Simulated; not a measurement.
**LaP: band gap under strain**

Aim: follow the gap of LaP in the rocksalt structure through these states: no strain; +1.5 % strain along z alone; +1.0 % strain along x alone. The table at the end shows which levels were run.

Code: an electronic-structure code. PAW datasets, plane waves. (Simulation; spin polarisation is off.)

## (1) The system as given

The unstrained cell was relaxed with r2SCAN; in each strained cell the atoms were relaxed again with r2SCAN. Names of k-points are those of the unstrained zone, where strain can split equivalent points. First state: no strain.

The symmetry is Fm-3m (No. 225, cubic); a = 6.075 Å in the conventional setting, 28.02 Å³ an atom. Around La lie 6 P at 3.04 Å; around P lie 6 La at 3.04 Å.

Structure file:

```xyz
2
Lattice="0.0000 3.0374 3.0374 3.0374 0.0000 3.0374 3.0374 3.0374 0.0000" Properties=species:S:1:pos:R:3 pbc="T T T"
La    0.0000    0.0000    0.0000
P     3.0374    3.0374    3.0374
```

## (2) No strain: PBE

Input file input.yaml:

```yaml
crystal:
  lattice:
    - [0.0, 3.0374441023, 3.0374441023]
    - [3.0374441023, 0.0, 3.0374441023]
    - [3.0374441023, 3.0374441023, 0.0]
  atoms:
    - { symbol: La, position: [0.0, 0.0, 0.0] }
    - { symbol: P, position: [0.5, 0.5, 0.5] }
kpoints:
  mp_grid: { grid: [8, 8, 8] }
  band_path:
    path:
      - [0.0, 0.0, 0.0]
      - [0.5, 0.0, 0.5]
      - [0.625, 0.25, 0.625]
      - [0.375, 0.375, 0.75]
      - [0.5, 0.5, 0.5]
      - [0.5, 0.25, 0.75]
      - [0.0, 0.5, 0.5]
    npoints: 1
hamiltonian:
  xc: pbe
scf:
  occupations: { method: fermi_dirac, width: 0.02 }
  n_extra_bands: 4
output:
  forces: true
  stress: true
  eigenvalues: true
```

Started as:

```bash
$ dft run input.yaml --threads 4 --pin off --max-ram 4608MiB --backend cpu --events-out ev --progress --plain --runs-dir out
```

The log of the run:

```text
Warning: RAYON_NUM_THREADS=4 ignored (pool sized by the plan → 4); use --threads N
scf.n_extra_bands = 4 over 8 filled bands (N_el = 16.0): the run solves 12 bands
Engine: dft, aarch64-unknown-linux-gnu
Pseudopotentials: kind: paw
Pseudopotential: La, paw, valence charge 11, recommended cutoff 420 eV (normal), La.paw
Pseudopotential: P, paw, valence charge 5, recommended cutoff 420 eV (normal), P.paw
Functional definition: PBE
  parameter kappa = 0.804
  parameter beta = 0.06672455060314922
  exchange = pbe_x(kappa = kappa, mu = beta*pi^2/3)
  correlation = pbe_c(beta = beta)
Crystal: 2 atoms, lattice volume = 56.047 Å³
Basis set: ecut = 420 eV, 1067 PW (Γ), exchange–correlation on 60×60×60 points (8 copies of the dense FFT grid, shifted against one another)
Bands: 12, of which v1, the nominal top of the filled ones, is band 8 counted from 1 (7 counted from 0)
Symmetry: 48 space group operations
Space group: Fm-3m (ITA 225), of the structure as read, at distance tolerance 3.8e-5 Å
k-points: 29 of 512
Non-local potential: La, projectors of the file, l = 0: 3, l = 1: 2, l = 2: 2, l = 3: 3
Non-local potential: P, projectors of the file, l = 0: 2, l = 1: 2, l = 2: 2
PAW form: soft (Blöchl's): semilocal exchange-correlation on the pseudo side does not see the compensation charge
PAW one-centre angular grid: La, 590 points (default); XC on 64 Gauss nodes
PAW one-centre angular grid: P, 110 points (default); XC on 64 Gauss nodes
Initial density: superposition of atomic densities (neutral atoms: chi_scale 0, normalization atom), corrected by the library's trained network
Initial wavefunctions: pseudopotential atomic-orbital guess
Functional: x = pbe(κ = 0.804, μ = 0.2195149727645171), c = pbe(β = 0.06672455060314922)
SCF iter   1: F=—  HF=-7008.957147 eV  |F-HF|=—  |Δ(HF+E_count)|=         —  Δρ=9.63e-4  dr2=1.09e-3  ethr=1.77e-3  ⟨swp⟩=5.2  Hψ=1883  notcnv=0
preconditioner: auto → none  [insulator: Δε(μ)=0.099 eV  Ē_g=10.890 eV  σ=0.020 eV  W_gap=0.85  n_scr=14 (ndim 8)  ℏωp=18.6 eV  f_vac=0.000  D(μ)=0.09/eV (n_scr^D=0)  ε∞_Penn≈3.9]
SCF iter   2: F=—  HF=-7008.956317 eV  |F-HF|=—  |Δ(HF+E_count)|=   8.30e-4  Δρ=5.97e-4  dr2=3.75e-4  ethr=6.79e-6  ⟨swp⟩=3.1  Hψ=1055  notcnv=0
SCF iter   3: F=—  HF=-7008.956231 eV  |F-HF|=—  |Δ(HF+E_count)|=   8.64e-5  Δρ=2.15e-4  dr2=6.72e-6  ethr=2.35e-6  ⟨swp⟩=2.0  Hψ=580  notcnv=0
SCF iter   4: F=—  HF=-7008.956252 eV  |F-HF|=—  |Δ(HF+E_count)|=   2.09e-5  Δρ=6.16e-5  dr2=7.92e-7  ethr=4.20e-8  ⟨swp⟩=2.0  Hψ=578  notcnv=0
SCF iter   5: F=—  HF=-7008.956254 eV  |F-HF|=—  |Δ(HF+E_count)|=   2.52e-6  Δρ=1.73e-5  dr2=1.07e-7  ethr=4.95e-9  ⟨swp⟩=2.0  Hψ=561  notcnv=0
SCF iter   6: F=-7008.956254 eV  HF=-7008.956254 eV  |F-HF|=7.22e-9  |Δ(HF+E_count)|=   2.55e-8  Δρ=8.80e-6  dr2=2.34e-8  ethr=6.25e-10  ⟨swp⟩=5.4  Hψ=1648  notcnv=0
SCF 1 converged in 6 iterations: F = -7008.956254 eV  dr2 = 2.34e-8
NSCF: frozen V_eff on 7 k-points
SCF converged after 6 iterations
Free energy (F): -7008.956254 eV
Harris-Foulkes:  -7008.956254 eV  (|F-HF|=7.22e-9)
Internal energy: -7008.956129 eV  (E = F + TS)
E sigma→0 (E₀):  -7008.956192 eV
Entropy (-TS):   -0.000125 eV (-0.063 meV/atom)
Fermi energy:    8.721708 eV
--- Per-component energies (eV) ---
  E_band       = -42.550831
  E_kinetic    = 260.504947
  E_local      = -400.884825  (includes V_loc(G=0)·N_el)
  E_nonlocal   = 129.744629
  E_hartree    = 123.874684
  E_xc         = -200.718946
  E_vxc        = -208.097328  (∫ρ·V_xc dr)
  E_paw        = -5986.062610  (= ΣΔE_a)
  E_vpaw       = -71.569851  (= ΣTr[D̂ρ^β])
  E_aug_tail   = 0.000003  (compensation charges beyond the density's cutoff)
  E_ewald      = -935.414013
  E_smearing   = -0.000125  (= −TS)
  E_closure    = 0.000000  (closes the sum)
  Σ components = -7008.956254   (vs F -7008.956254, Δ=0.00e0)
--- Forces (eV/Å), atoms counted from 1 ---
  atom   1  La    -0.00000000    -0.00000000    -0.00000000
  atom   2  P      0.00000000    -0.00000000     0.00000000
  max |Σ_I F_I| component: 5.62e-30 eV/Å
--- Stress (GPa, compression-positive) ---
       -0.747738       0.000000      -0.000000
        0.000000      -0.747738       0.000000
       -0.000000       0.000000      -0.747738
  P = ⅓ Tr σ = -0.7477 GPa (-7.477 kbar)
--- Band table (eV; the first three rows and the last of 29) ---
  k-point 0: bands = ["-23.1513", "-6.6730", "-6.6730", "-6.6730", "-0.4213", "8.7760", "8.7760", "8.7760", "10.4922", "10.4922", "10.4922", "11.2277"]
  k-point 1: bands = ["-23.1451", "-6.7748", "-6.6800", "-6.6800", "-0.2274", "8.1180", "8.3684", "8.3684", "10.4762", "10.6845", "10.6845", "11.4151"]
  k-point 2: bands = ["-23.1301", "-7.0037", "-6.6966", "-6.6966", "0.2470", "6.9812", "7.7087", "7.7087", "10.5880", "11.0684", "11.0684", "11.5698"]
  k-point 28: bands = ["-23.0951", "-6.9924", "-6.9924", "-6.9010", "0.3275", "7.0625", "7.7055", "7.7055", "10.8612", "10.8612", "11.5397", "11.5397"]
```

It took 0.74 s on 4 threads of Arm Neoverse V1, shared host; peak memory 0.34 GiB.

With PBE the last filled band overlaps the next by 0.11 eV, so there is no gap.

Levels at the named points, in eV from the top of band v (v: the last filled band by count, c: the next):

```
point    v−1      v      c   c+1
    Γ   0.00   0.00   1.72  1.72
    X  -0.22  -0.22  -0.11  2.70
    U  -1.09  -0.99   1.30  2.63
    K  -1.09  -0.99   1.30  2.63
    L  -1.70  -1.70   2.32  2.58
    W  -1.07  -1.07   2.09  2.09
```

## (3) No strain: r2SCAN

Edit input.yaml of step 2 so:

```diff
@@ -21,3 +21,3 @@
 hamiltonian:
-  xc: pbe
+  xc: r2scan
 scf:
```

Started as:

```bash
$ dft run input.yaml --threads 4 --pin off --max-ram 4608MiB --backend cpu --events-out ev --progress --plain --runs-dir out
```

The log of the run, shortened:

```text
Warning: RAYON_NUM_THREADS=4 ignored (pool sized by the plan → 4); use --threads N
scf.n_extra_bands = 4 over 8 filled bands (N_el = 16.0): the run solves 12 bands
[...]
Pseudopotentials: kind: paw
Pseudopotential: La, paw, valence charge 11, recommended cutoff 500 eV (meta_gga), La.paw
Pseudopotential: P, paw, valence charge 5, recommended cutoff 500 eV (meta_gga), P.paw
Functional definition: r2SCAN
[...]
Crystal: 2 atoms, lattice volume = 56.047 Å³
Basis set: ecut = 500 eV, 1411 PW (Γ), exchange–correlation on 128×128×128 points (64 copies of the dense FFT grid, shifted against one another)
Bands: 12, of which v1, the nominal top of the filled ones, is band 8 counted from 1 (7 counted from 0)
Symmetry: 48 space group operations
Space group: Fm-3m (ITA 225), of the structure as read, at distance tolerance 3.8e-5 Å
k-points: 29 of 512
[...]
SCF iter   1: F=—  HF=-7027.458571 eV  |F-HF|=—  |Δ(HF+E_count)|=         —  Δρ=7.80e-3  dr2=6.44e-2  dr2_τ=7.54e-3  ethr=1.77e-3  ⟨swp⟩=5.4  Hψ=1963  notcnv=0
[...]
SCF iter   6: F=-7027.486318 eV  HF=-7027.486318 eV  |F-HF|=3.18e-9  |Δ(HF+E_count)|=   1.10e-7  Δρ=6.07e-6  dr2=2.15e-8  dr2_τ=1.82e-9  ethr=6.25e-10  ⟨swp⟩=5.6  Hψ=2257  notcnv=0
[...]
NSCF: frozen V_eff on 7 k-points
SCF converged after 6 iterations
Free energy (F): -7027.486318 eV
[...]
E sigma→0 (E₀):  -7027.486264 eV
Entropy (-TS):   -0.000108 eV (-0.054 meV/atom)
Fermi energy:    8.785845 eV
[...]
--- Forces (eV/Å), atoms counted from 1 ---
  atom   1  La    -0.00000000     0.00000000    -0.00000000
  atom   2  P      0.00000000    -0.00000000     0.00000000
[...]
--- Stress (GPa, compression-positive) ---
       -0.089371       0.000000       0.000000
        0.000000      -0.089371       0.000000
        0.000000       0.000000      -0.089371
  P = ⅓ Tr σ = -0.0894 GPa (-0.894 kbar)
--- Band table (eV; the first three rows and the last of 29) ---
  k-point 0: bands = ["-24.2573", "-7.3499", "-7.3499", "-7.3499", "-0.8660", "8.7312", "8.7312", "8.7312", "10.7039", "10.7039", "10.7039", "11.4871"]
[...]
```

Wall time 1.7 s (4 threads of Arm Neoverse V1, shared host); peak memory 0.48 GiB.

The r2SCAN gap is 0.11 eV and indirect (Γ to X), with 0.36 eV as the least direct one.

Stress along x, y, z: -0.09, -0.09, -0.09 GPa (compression positive).

## (4) No strain: HSE06

Edit input.yaml of step 3 so:

```diff
@@ -9,3 +9,3 @@
 kpoints:
-  mp_grid: { grid: [8, 8, 8] }
+  mp_grid: { grid: [6, 6, 6] }
   band_path:
@@ -21,3 +21,3 @@
 hamiltonian:
-  xc: r2scan
+  xc: hse06
 scf:
```

Started as:

```bash
$ dft run input.yaml --threads 4 --pin off --max-ram 4608MiB --backend cpu --events-out ev --progress --plain --runs-dir out
```

The log of the run, shortened:

```text
Warning: output.stress: scf.convergence.dr2_threshold = 1e-7 eV (the SCF's general default) is looser than the 2e-10 eV advised for a printed stress (1e-10 eV for each atom of the cell: 2). What an SCF threshold leaves in a stress goes as its square root, and in the free energy as the [...]
Warning: output.stress: scf.exx.energy_threshold = 1e-6 eV is looser than the 2e-8 eV advised for a stress under a hybrid functional (1e-8 eV for each atom of the cell: 2). Every SCF of the exchange loop can meet its threshold on dr2 while the loop round them stops early: no threshold on [...]
Warning: RAYON_NUM_THREADS=4 ignored (pool sized by the plan → 4); use --threads N
scf.n_extra_bands = 4 over 8 filled bands (N_el = 16.0): the run solves 12 bands
[...]
Pseudopotentials: kind: paw
Pseudopotential: La, paw, valence charge 11, recommended cutoff 420 eV (normal), La.paw
Pseudopotential: P, paw, valence charge 5, recommended cutoff 420 eV (normal), P.paw
Functional definition: HSE06
[...]
Crystal: 2 atoms, lattice volume = 56.047 Å³
Basis set: ecut = 420 eV, 1067 PW (Γ), exchange–correlation on 60×60×60 points (8 copies of the dense FFT grid, shifted against one another)
[...]
hybrid outer 2: dexx = +8.089e-7 eV, tail = 1.79e-8 eV, Δε = 3.40e-3 eV (about 1.06e-4 eV left of the loop's levels)
NSCF: frozen V_eff on 7 k-points
hybrid SCF converged: 2 outer / 11 inner (+8 warm-up), last move |dexx| = 8.09e-7 eV, tail = 1.79e-8 eV
Stability not checked: this state was not tested for a lower state beside it, because the functional holds exact exchange (a hybrid, or Hartree-Fock), whose exchange loop this test does not read (fock_operator; see scf.lower_state_search)
Free energy (F): -7014.203121 eV
Frozen-core exchange: fock
[...]
E sigma→0 (E₀):  -7014.203067 eV
Entropy (-TS):   -0.000109 eV (-0.055 meV/atom)
Fermi energy:    8.706051 eV
[...]
--- Forces (eV/Å), atoms counted from 1 ---
  atom   1  La    -0.00000000     0.00000000    -0.00000000
  atom   2  P      0.00000000     0.00000000     0.00000000
[...]
--- Stress (GPa, compression-positive) ---
       -0.926672      -0.000000       0.000000
       -0.000000      -0.926672      -0.000000
        0.000000       0.000000      -0.926672
  P = ⅓ Tr σ = -0.9267 GPa (-9.267 kbar)
--- Band table (eV; the first three rows and the last of 16) ---
  k-point 0: bands = ["-25.9796", "-8.3541", "-8.3541", "-8.3541", "-1.8360", "8.6283", "8.6283", "8.6283", "10.8049", "10.8049", "10.8049", "11.5859"]
[...]
```

Wall time 50 s (4 threads of Arm Neoverse V1, shared host); peak memory 1.6 GiB.

Gap with HSE06: 0.16 eV, valence top at Γ, conduction bottom at X. Least direct gap: 0.53 eV.

## (5) +1.5 % strain along z alone: PBE

Space group I4/mmm (No. 139), tetragonal; conventional cell a = 4.296 Å, c = 6.166 Å, 28.44 Å³ an atom. Around La lie 6 P at 3.04–3.08 Å; around P lie 6 La at 3.04–3.08 Å.

Edit input.yaml of step 4 so:

```diff
@@ -2,4 +2,4 @@
   lattice:
-    - [0.0, 3.0374441023, 3.0374441023]
-    - [3.0374441023, 0.0, 3.0374441023]
+    - [0.0, 3.0374441023, 3.0830057639]
+    - [3.0374441023, 0.0, 3.0830057639]
     - [3.0374441023, 3.0374441023, 0.0]
@@ -9,3 +9,3 @@
 kpoints:
-  mp_grid: { grid: [6, 6, 6] }
+  mp_grid: { grid: [8, 8, 8] }
   band_path:
@@ -21,3 +21,3 @@
 hamiltonian:
-  xc: hse06
+  xc: pbe
 scf:
```

Started as:

```bash
$ dft run input.yaml --threads 4 --pin off --max-ram 4608MiB --backend cpu --events-out ev --progress --plain --runs-dir out
```

The log of the run, shortened:

```text
Warning: RAYON_NUM_THREADS=4 ignored (pool sized by the plan → 4); use --threads N
scf.n_extra_bands = 4 over 8 filled bands (N_el = 16.0): the run solves 12 bands
[...]
Pseudopotentials: kind: paw
Pseudopotential: La, paw, valence charge 11, recommended cutoff 420 eV (normal), La.paw
Pseudopotential: P, paw, valence charge 5, recommended cutoff 420 eV (normal), P.paw
Functional definition: PBE
[...]
Crystal: 2 atoms, lattice volume = 56.888 Å³
Basis set: ecut = 420 eV, 1107 PW (Γ), exchange–correlation on 60×60×60 points (8 copies of the dense FFT grid, shifted against one another)
Bands: 12, of which v1, the nominal top of the filled ones, is band 8 counted from 1 (7 counted from 0)
Symmetry: 16 space group operations
Space group: I4/mmm (ITA 139), of the structure as read, at distance tolerance 3.8e-5 Å
k-points: 59 of 512
[...]
SCF iter   1: F=—  HF=-7008.947516 eV  |F-HF|=—  |Δ(HF+E_count)|=         —  Δρ=9.24e-4  dr2=1.01e-3  ethr=1.77e-3  ⟨swp⟩=5.3  Hψ=3850  notcnv=0
[...]
SCF iter   6: F=-7008.946625 eV  HF=-7008.946625 eV  |F-HF|=4.92e-10  |Δ(HF+E_count)|=   2.35e-8  Δρ=1.13e-6  dr2=1.10e-9  ethr=1.03e-10  ⟨swp⟩=3.8  Hψ=3358  notcnv=0
[...]
NSCF: frozen V_eff on 7 k-points
SCF converged after 6 iterations
Free energy (F): -7008.946625 eV
[...]
E sigma→0 (E₀):  -7008.946524 eV
Entropy (-TS):   -0.000201 eV (-0.100 meV/atom)
Fermi energy:    8.565151 eV
[...]
--- Forces (eV/Å), atoms counted from 1 ---
  atom   1  La     0.00000000     0.00000000    -0.00000000
  atom   2  P      0.00000000     0.00000000     0.00000000
[...]
--- Stress (GPa, compression-positive) ---
       -1.143833       0.000000       0.000000
        0.000000      -1.143833       0.000000
        0.000000       0.000000      -2.852365
  P = ⅓ Tr σ = -1.7133 GPa (-17.133 kbar)
--- Band table (eV; the first three rows and the last of 59) ---
  k-point 0: bands = ["-23.3759", "-6.8982", "-6.8982", "-6.8981", "-0.5588", "8.5772", "8.6195", "8.6195", "10.2459", "10.3649", "10.3649", "11.0118"]
[...]
```

Run time: 1.1 s. Hardware: 4 threads of Arm Neoverse V1, shared host; peak memory 0.37 GiB.

At the PBE level the bands overlap by 0.09 eV: a metal or semimetal.

Band energies at the special points (eV, zero at the top of v, the last band that the electrons fill by count):

```
point    v−1      v      c   c+1
    Γ   0.00   0.00   1.63  1.75
    X  -0.29  -0.23  -0.09  2.63
    U  -1.08  -0.99   1.28  2.55
    K  -1.18  -0.99   1.30  2.58
    L  -1.69  -1.69   2.27  2.51
    W  -1.15  -1.07   2.06  2.08
```

## (6) +1.5 % strain along z alone: r2SCAN

Edit input.yaml of step 5 so:

```diff
@@ -21,3 +21,3 @@
 hamiltonian:
-  xc: pbe
+  xc: r2scan
 scf:
@@ -29 +29,5 @@
   eigenvalues: true
+  write_density: true
+  write_potential: true
+  elf: true
+  volumetric_format: npy
```

Started as:

```bash
$ dft run input.yaml --threads 4 --pin off --max-ram 4608MiB --backend cpu --events-out ev --progress --plain --runs-dir out
```

The log of the run, shortened:

```text
Warning: RAYON_NUM_THREADS=4 ignored (pool sized by the plan → 4); use --threads N
scf.n_extra_bands = 4 over 8 filled bands (N_el = 16.0): the run solves 12 bands
[...]
Pseudopotentials: kind: paw
Pseudopotential: La, paw, valence charge 11, recommended cutoff 500 eV (meta_gga), La.paw
Pseudopotential: P, paw, valence charge 5, recommended cutoff 500 eV (meta_gga), P.paw
Functional definition: r2SCAN
[...]
Crystal: 2 atoms, lattice volume = 56.888 Å³
Basis set: ecut = 500 eV, 1443 PW (Γ), exchange–correlation on 128×128×128 points (64 copies of the dense FFT grid, shifted against one another)
Bands: 12, of which v1, the nominal top of the filled ones, is band 8 counted from 1 (7 counted from 0)
Symmetry: 16 space group operations
Space group: I4/mmm (ITA 139), of the structure as read, at distance tolerance 3.8e-5 Å
k-points: 59 of 512
[...]
SCF iter   1: F=—  HF=-7027.454531 eV  |F-HF|=—  |Δ(HF+E_count)|=         —  Δρ=7.76e-3  dr2=6.52e-2  dr2_τ=7.19e-3  ethr=1.77e-3  ⟨swp⟩=5.4  Hψ=3981  notcnv=0
[...]
SCF iter   6: F=-7027.479651 eV  HF=-7027.479651 eV  |F-HF|=5.83e-9  |Δ(HF+E_count)|=   3.91e-8  Δρ=5.80e-6  dr2=2.57e-8  dr2_τ=2.04e-9  ethr=6.25e-10  ⟨swp⟩=11.8  Hψ=6112  notcnv=0
[...]
NSCF: frozen V_eff on 7 k-points
SCF converged after 6 iterations
Free energy (F): -7027.479651 eV
[...]
E sigma→0 (E₀):  -7027.479619 eV
Entropy (-TS):   -0.000065 eV (-0.032 meV/atom)
Fermi energy:    8.636147 eV
[...]
--- Forces (eV/Å), atoms counted from 1 ---
  atom   1  La     0.00000000     0.00000000    -0.00000000
  atom   2  P      0.00000000     0.00000000    -0.00000000
[...]
--- Stress (GPa, compression-positive) ---
       -0.530475       0.000000       0.000000
        0.000000      -0.530475       0.000000
        0.000000      -0.000000      -2.378707
  P = ⅓ Tr σ = -1.1466 GPa (-11.466 kbar)
--- Band table (eV; the first three rows and the last of 59) ---
  k-point 0: bands = ["-24.4853", "-7.5783", "-7.5781", "-7.5781", "-1.0043", "8.5289", "8.5755", "8.5755", "10.4550", "10.5765", "10.5765", "11.2533"]
[...]
```

It took 3 s on 4 threads of Arm Neoverse V1, shared host; peak memory 0.53 GiB.

Gap with r2SCAN: 0.13 eV, valence top at Γ, conduction bottom at X. Least direct gap: 0.38 eV.

Stress along x, y, z: -0.53, -0.53, -2.38 GPa (compression positive).

## (7) +1.5 % strain along z alone: HSE06

Edit input.yaml of step 6 so:

```diff
@@ -9,3 +9,3 @@
 kpoints:
-  mp_grid: { grid: [8, 8, 8] }
+  mp_grid: { grid: [6, 6, 6] }
   band_path:
@@ -21,3 +21,3 @@
 hamiltonian:
-  xc: r2scan
+  xc: hse06
 scf:
@@ -29,5 +29 @@
   eigenvalues: true
-  write_density: true
-  write_potential: true
-  elf: true
-  volumetric_format: npy
```

Started as:

```bash
$ dft run input.yaml --threads 4 --pin off --max-ram 4608MiB --backend cpu --events-out ev --progress --plain --runs-dir out
```

The log of the run, shortened:

```text
Warning: output.stress: scf.convergence.dr2_threshold = 1e-7 eV (the SCF's general default) is looser than the 2e-10 eV advised for a printed stress (1e-10 eV for each atom of the cell: 2). What an SCF threshold leaves in a stress goes as its square root, and in the free energy as the [...]
Warning: output.stress: scf.exx.energy_threshold = 1e-6 eV is looser than the 2e-8 eV advised for a stress under a hybrid functional (1e-8 eV for each atom of the cell: 2). Every SCF of the exchange loop can meet its threshold on dr2 while the loop round them stops early: no threshold on [...]
Warning: RAYON_NUM_THREADS=4 ignored (pool sized by the plan → 4); use --threads N
scf.n_extra_bands = 4 over 8 filled bands (N_el = 16.0): the run solves 12 bands
[...]
Pseudopotentials: kind: paw
Pseudopotential: La, paw, valence charge 11, recommended cutoff 420 eV (normal), La.paw
Pseudopotential: P, paw, valence charge 5, recommended cutoff 420 eV (normal), P.paw
Functional definition: HSE06
[...]
Crystal: 2 atoms, lattice volume = 56.888 Å³
Basis set: ecut = 420 eV, 1107 PW (Γ), exchange–correlation on 60×60×60 points (8 copies of the dense FFT grid, shifted against one another)
[...]
hybrid outer 2: dexx = +7.195e-7 eV, tail = 2.15e-8 eV, Δε = 3.57e-3 eV (about 1.24e-4 eV left of the loop's levels)
NSCF: frozen V_eff on 7 k-points
hybrid SCF converged: 2 outer / 11 inner (+8 warm-up), last move |dexx| = 7.19e-7 eV, tail = 2.15e-8 eV
Stability not checked: this state was not tested for a lower state beside it, because the functional holds exact exchange (a hybrid, or Hartree-Fock), whose exchange loop this test does not read (fock_operator; see scf.lower_state_search)
Free energy (F): -7014.192173 eV
Frozen-core exchange: fock
[...]
E sigma→0 (E₀):  -7014.192144 eV
Entropy (-TS):   -0.000057 eV (-0.028 meV/atom)
Fermi energy:    8.557950 eV
[...]
--- Forces (eV/Å), atoms counted from 1 ---
  atom   1  La     0.00000000     0.00000000    -0.00000000
  atom   2  P     -0.00000000     0.00000000     0.00000000
[...]
--- Stress (GPa, compression-positive) ---
       -1.350290       0.000000       0.000000
        0.000000      -1.350290       0.000000
        0.000000       0.000000      -3.172336
  P = ⅓ Tr σ = -1.9576 GPa (-19.576 kbar)
--- Band table (eV; the first three rows and the last of 30) ---
  k-point 0: bands = ["-26.2097", "-8.5851", "-8.5851", "-8.5809", "-1.9697", "8.4275", "8.4715", "8.4715", "10.5502", "10.6817", "10.6817", "11.3454"]
[...]
```

It took 57 s on 4 threads of Arm Neoverse V1, shared host; peak memory 1.7 GiB.

HSE06 gives an indirect gap of 0.18 eV, from Γ to (-0.50, -0.50, 0.00); the least direct gap is 0.55 eV.

[end of part 1 of 2]
